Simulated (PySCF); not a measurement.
# FeH6S6 (-2): ligand-field states, part 3 of 3

PySCF 2.14.0. Atoms count from 0.

### 8 Ligand-field states: state-averaged CASSCF (bond length × 1.09) in water

What the job is given:

```
{"job": {"kind": "lf", "basis": {"metal": "x2c-TZVPall", "ligand": "x2c-SVPall"}, "nevpt": true, "solvent": "water", "reuse": true}, "charge": -2, "metal": "Fe", "open_shell": "d4"}
Fe     0.000000     0.000000     0.000000
S      0.000000     0.000000     2.534300
H      1.320000     0.000000     2.784300
S      0.000000     0.000000    -2.534300
H     -1.320000     0.000000    -2.784300
S      2.534300     0.000000     0.000000
H      2.784300     1.320000     0.000000
S     -2.534300     0.000000     0.000000
H     -2.784300    -1.320000     0.000000
S      0.000000     2.534300     0.000000
H      0.000000     2.784300     1.320000
S     -0.000000    -2.534300     0.000000
H     -0.000000    -2.784300    -1.320000
```

With the program's defaults for keys left out, this is: state-averaged CASSCF of the metal d shell, SC-NEVPT2 on the averaged canonical orbitals, state-interaction spin-orbit coupling.

The program printed:

```text
basis functions 186, electrons 130, active (4e, 5o)
start from the orbitals of the previous structure
stage 1: DIIS on the effective Fock matrix, level shift 0.30
cycle   1  E = -3664.4601145637  dE = -3.664e+03  max|g| = 1.706e+00
cycle   2  E = -3665.3797231140  dE = -9.196e-01  max|g| = 4.495e-01
cycle   3  E = -3665.0156725348  dE =  3.641e-01  max|g| = 9.658e-01
cycle   4  E = -3665.4264854456  dE = -4.108e-01  max|g| = 1.014e-01
cycle   5  E = -3665.6020674139  dE = -1.756e-01  max|g| = 8.360e-02
cycle   6  E = -3665.3071907785  dE =  2.949e-01  max|g| = 6.446e-01
cycle   7  E = -3664.1004768181  dE =  1.207e+00  max|g| = 1.339e+00
cycle   8  E = -3662.7781754469  dE =  1.322e+00  max|g| = 1.737e+00
cycle   9  E = -3661.4932328995  dE =  1.285e+00  max|g| = 1.834e+00
cycle  10  E = -3660.2607180940  dE =  1.233e+00  max|g| = 2.223e+00
cycle  11  E = -3659.4780189488  dE =  7.827e-01  max|g| = 2.464e+00
cycle  12  E = -3659.1461027527  dE =  3.319e-01  max|g| = 2.554e+00
cycle  13  E = -3659.0658753927  dE =  8.023e-02  max|g| = 2.580e+00
cycle  14  E = -3659.1411543342  dE = -7.528e-02  max|g| = 2.551e+00
cycle  15  E = -3659.9040698437  dE = -7.629e-01  max|g| = 2.317e+00
stage 2: quasi-Newton rotations from the point of smallest gradient
cycle  18  E = -3665.6128951523  dE = -1.083e-02  max|g| = 7.196e-02
cycle  19  E = -3665.6281165635  dE = -1.522e-02  max|g| = 6.227e-02
cycle  20  E = -3665.6325196548  dE = -4.403e-03  max|g| = 1.747e-02
cycle  21  E = -3665.6342195967  dE = -1.700e-03  max|g| = 1.001e-02
cycle  22  E = -3665.6345389420  dE = -3.193e-04  max|g| = 5.703e-03
cycle  23  E = -3665.6345789295  dE = -3.999e-05  max|g| = 1.499e-03
cycle  24  E = -3665.6345851266  dE = -6.197e-06  max|g| = 3.933e-04
cycle  25  E = -3665.6345856271  dE = -5.005e-07  max|g| = 1.859e-04
cycle  26  E = -3665.6345857242  dE = -9.708e-08  max|g| = 4.578e-05
cycle  27  E = -3665.6345857434  dE = -1.921e-08  max|g| = 3.249e-05
cycle  28  E = -3665.6345857583  dE = -1.493e-08  max|g| = 2.215e-05
cycle  29  E = -3665.6345857619  dE = -3.611e-09  max|g| = 1.032e-05
cycle  30  E = -3665.6345857627  dE = -7.776e-10  max|g| = 4.373e-06
converged average energy = -3665.6345857627

 mult deg   label        CASSCF/cm-1   NEVPT2/cm-1
   1   2   1Eg                 0.0           0.0
   1   1   1Ag              -673.8      180685.6
   3   2   3Eg             -9717.1      222777.4
   3   1   3Ag            -10135.1      245148.0
   3   1   3Ag            -15658.6      310262.9
   3   2   3Eg            -15418.9      354874.0
   1   1   1Ag            -11916.1      366118.4
   1   2   1Eg            -11594.3      371816.9
   1   2   1Eg            -45435.2      406606.8
   3   1   3Ag            -63049.8      408670.8
   3   2   3Eg            -63082.1      408793.7
   5   2   5Eg            -96051.3      414868.7
   1   1   1Ag            -25391.5      425010.4
   3   2   3Eg            -82600.2      427996.6
   3   1   3Ag            -72298.3      435435.7
   3   2   3Eg            -72218.1      435499.7
   1   1   1Ag            -64800.1      437633.8
   3   1   3Ag            -70666.3      437806.5
   3   2   3Eg            -71414.8      437813.5
   3   1   3Ag            -71398.0      437843.7
   3   1   3Ag            -70686.7      439218.8
   3   2   3Eg            -69753.3      439461.5
   1   2   1Eg            -65978.4      439786.2
   1   1   1Ag            -57935.2      440581.1
   1   2   1Eg            -58100.3      440634.1
   1   2   1Eg            -66789.6      441971.4
   1   1   1Ag            -66771.8      442038.7
   1   1   1Ag            -67188.0      442759.7
   3   1   3Ag            -58371.5      443915.0
   1   1   1Ag            -64490.6      444562.8
   3   2   3Eg            -58577.0      444648.5
   1   2   1Eg            -64343.8      444714.3
   1   1   1Ag            -41953.0      445577.1
   1   2   1Eg            -42030.4      446501.7
   1   2   1Eg            -45764.8      450346.5
   3   2   3Eg            -64065.0      451916.2
   1   1   1Ag            -54922.2      453159.7
   3   1   3Ag            -64051.3      453306.8
   1   2   1Eg            -54807.5      453526.6
   3   1   3Ag            -52108.8      455077.3
   3   1   3Ag            -62740.0      455093.0
   5   1   5Ag            -75102.5      455263.7
   5   2   5Eg            -74894.4      455455.3
   3   2   3Eg            -62776.0      455518.9
   1   1   1Ag            -45728.9      456210.9
   3   2   3Eg            -59659.9      458881.9
   3   1   3Ag            -59415.1      459146.5
   3   2   3Eg            -43434.8      459362.0
   1   2   1Eg            -50691.6      459573.4
   1   1   1Ag            -50419.8      460072.2
   3   1   3Ag            -43303.7      460493.3
   3   2   3Eg            -51996.1      461711.5
   3   1   3Ag            -46307.4      462202.4
   3   2   3Eg            -46594.0      463175.5
   3   2   3Eg            -51823.6      466043.5
   1   1   1Ag            -22109.3      467771.3
   1   2   1Eg            -22337.6      467847.1
   1   2   1Eg            -31083.2      467992.0
   1   2   1Eg            -51186.4      469854.4
   1   1   1Ag            -39521.6      472446.7

spin-orbit levels / cm-1
      0.00  x2  1Eg 1.00
 180684.12  x1  1Ag 1.00
 222719.45  x1  3Eg 1.00
 222721.00  x1  3Eg 1.00
 222776.46  x2  3Eg 1.00
 222833.04  x2  3Eg 1.00
 245147.16  x2  3Ag 1.00
 245147.25  x1  3Ag 1.00
 310259.57  x1  3Ag 1.00
 310261.76  x2  3Ag 1.00
 354817.44  x1  3Eg 1.00
 354821.78  x1  3Eg 1.00
 354871.12  x2  3Eg 1.00
 354919.85  x2  3Eg 1.00
 366115.90  x1  1Ag 1.00
 371813.32  x2  1Eg 1.00
 406563.67  x2  1Eg 0.99
 408331.75  x1  3Eg 0.55 3Ag 0.44
 408522.53  x2  3Ag 0.64 3Eg 0.35
 408601.87  x1  3Eg 1.00
 408898.95  x1  3Ag 0.56 3Eg 0.44
 408931.37  x2  3Eg 0.69 3Ag 0.30
 408976.92  x2  3Eg 0.95 3Ag 0.04
 414855.21  x2  5Eg 1.00
 414857.53  x1  5Eg 1.00
 414862.10  x1  5Eg 1.00
 414865.08  x2  5Eg 1.00
 414869.42  x2  5Eg 1.00
 414873.14  x1  5Eg 1.00
 414873.41  x1  5Eg 1.00
```

It took 27 s on 1 thread of Arm Neoverse V1, shared host; peak memory 0.58 GiB.

Warnings kept with the result: an active orbital is not mainly the metal shell.

An active orbital is only 52 % metal, under the run's own bar for a metal shell, so levels, ζ, ground spin and magnetism of this run may not be those of the metal's shell and are not read here.

### 9 What came out

The summary covers parts 1 to 3.

```
           quantity                          value
ligand-field states  no level gives a usable value
```

In words: Steps 2, 3, 4, 5, 6, 7, 8 are set aside: its active space failed the test for the metal's shell.
